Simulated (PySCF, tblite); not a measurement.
**C₆H₁₁FGeO₂: geometry, infrared bands and NMR shifts**

Wanted: the infrared bands and NMR shifts of C₆H₁₁FGeO₂ (`CCO/[C](=C\C(C)=O)[GeH2][F]`), by calculation.

Programs: tblite 0.8.0 and PySCF 2.14.0, with density-fitted response routines of our own. Each step states its level of theory. These are calculated values for one molecule in the gas phase, unless marked as measured. Atoms count from 0, in the outputs and in this text.

### Step 1. The starting structure

21 atoms, charge 0, multiplicity 1; geometry from: force field or distance geometry start.

Bonds of the start (Å): C0–C1 1.50, C1–O2 1.41, O2–C3 1.37, C3–C4 1.30, C4–C5 1.47, C5–C6 1.49, C5–O7 1.26, C3–Ge8 1.93, Ge8–F9 1.75, C0–H10 1.12, C0–H11 1.10, C0–H12 1.13, C1–H13 1.11, C1–H14 1.10, C4–H15 1.09, C6–H16 1.12, C6–H17 1.12, C6–H18 1.11, Ge8–H19 1.55, Ge8–H20 1.57.

### Step 2. Geometry optimisation with GFN2-xTB

The job: settings as JSON, then the geometry in Å.

```
{"job": {"kind": "relax", "xc": "GFN2-xTB", "basis": "xTB"}, "charge": 0, "multiplicity": 1}
C     -2.907400    -1.141100    -0.478300
C     -1.770800    -0.649100     0.368000
O     -0.950300     0.312100    -0.248500
C      0.145100     0.915300     0.315900
C      1.359600     0.461800     0.167700
C      1.638700    -0.717900    -0.665300
C      3.077300    -1.109900    -0.766600
O      0.725600    -1.354700    -1.247500
Ge    -0.145100     2.470800     1.427600
F      0.061600     3.886900     0.426500
H     -3.418900    -0.241700    -0.899200
H     -2.533700    -1.718800    -1.334400
H     -3.633800    -1.775300     0.110300
H     -2.177900    -0.174300     1.286500
H     -1.204600    -1.525100     0.718800
H      2.183200     0.982300     0.657900
H      3.722300    -0.585700    -0.015100
H      3.437200    -0.837200    -1.789700
H      3.113000    -2.217100    -0.662300
H      0.880400     2.551400     2.588600
H     -1.610400     2.484100     1.979700
```

The run is started by

```bash
$ OMP_NUM_THREADS=1 python probes_run.py task.json out
```

The driver reads the jobs from task.json and runs them one after another.

**Question.** This job is followed by: GFN2-xTB harmonic vibrations, gas phase; GIAO PBE0/pcSseg-1 NMR shielding, non-relativistic, gas phase. Predict these results of the whole session: strongest single infrared mode (GFN2-xTB); zero-point energy (GFN2-xTB); 13C shifts against TMS (PBE0/pcSseg-1); 1H shifts against TMS (PBE0/pcSseg-1, means over atoms taken as alike); 17O shifts against H2O (PBE0/pcSseg-1); 73Ge shifts against GeMe4 (PBE0/pcSseg-1); 19F shifts against CFCl3 (PBE0/pcSseg-1).

**Answer**, as computed:

| quantity | value |
| --- | --- |
| strongest single infrared mode (GFN2-xTB) | 1927 cm⁻¹, 525 km/mol |
| zero-point energy (GFN2-xTB) | 95.9 kcal/mol |
| 13C shifts against TMS (PBE0/pcSseg-1) | 194.7, 174.4, 119.0, 73.9, 34.9, 19.6 ppm |
| 1H shifts against TMS (PBE0/pcSseg-1, means over atoms taken as alike) | 6.17, 6.02, 3.94, 2.15, 1.36 ppm |
| 17O shifts against H2O (PBE0/pcSseg-1) | 667.2, 186.0 ppm |
| 73Ge shifts against GeMe4 (PBE0/pcSseg-1) | -19 ppm |
| 19F shifts against CFCl3 (PBE0/pcSseg-1) | -267.5 ppm |

Over 211 steps the energy fell by 0.917 eV; of the close pairs, C3–Ge8 changed most, 1.934 to 1.998 Å. No mode is imaginary among the 57: a minimum at this level. The strongest single mode, at 1927 cm⁻¹, moves mainly H19 and H20. GFN2-xTB is a fitted tight-binding method: band positions and strengths are rough. Its intensities can rank the bands wrongly. The most deshielded carbon is C5 (ketone carbonyl carbon), at 194.7 ppm: the double bond to the heteroatom, with no lone-pair donor beside it, deshields it most. The most deshielded hydrogen is H15 (hydrogen on a β carbon of an enol-ether or enamine type C=C), at 6.17 ppm: a vinylic proton, deshielded by the sp2 carbon and the C=C anisotropy. At PBE0/pcSseg-1: The largest span, 1300 ppm, is at O7, where the paramagnetic term is -737 ppm. Spin-orbit coupling is left out, which matters for shieldings and couplings at and beside the heavy atoms.

Wall times with 21 atoms in the input: PBE0/pcSseg-1 NMR shielding in PySCF, 2.1 min, on one thread of Arm Neoverse N1. The hosts were shared with other jobs, which can slow a run.
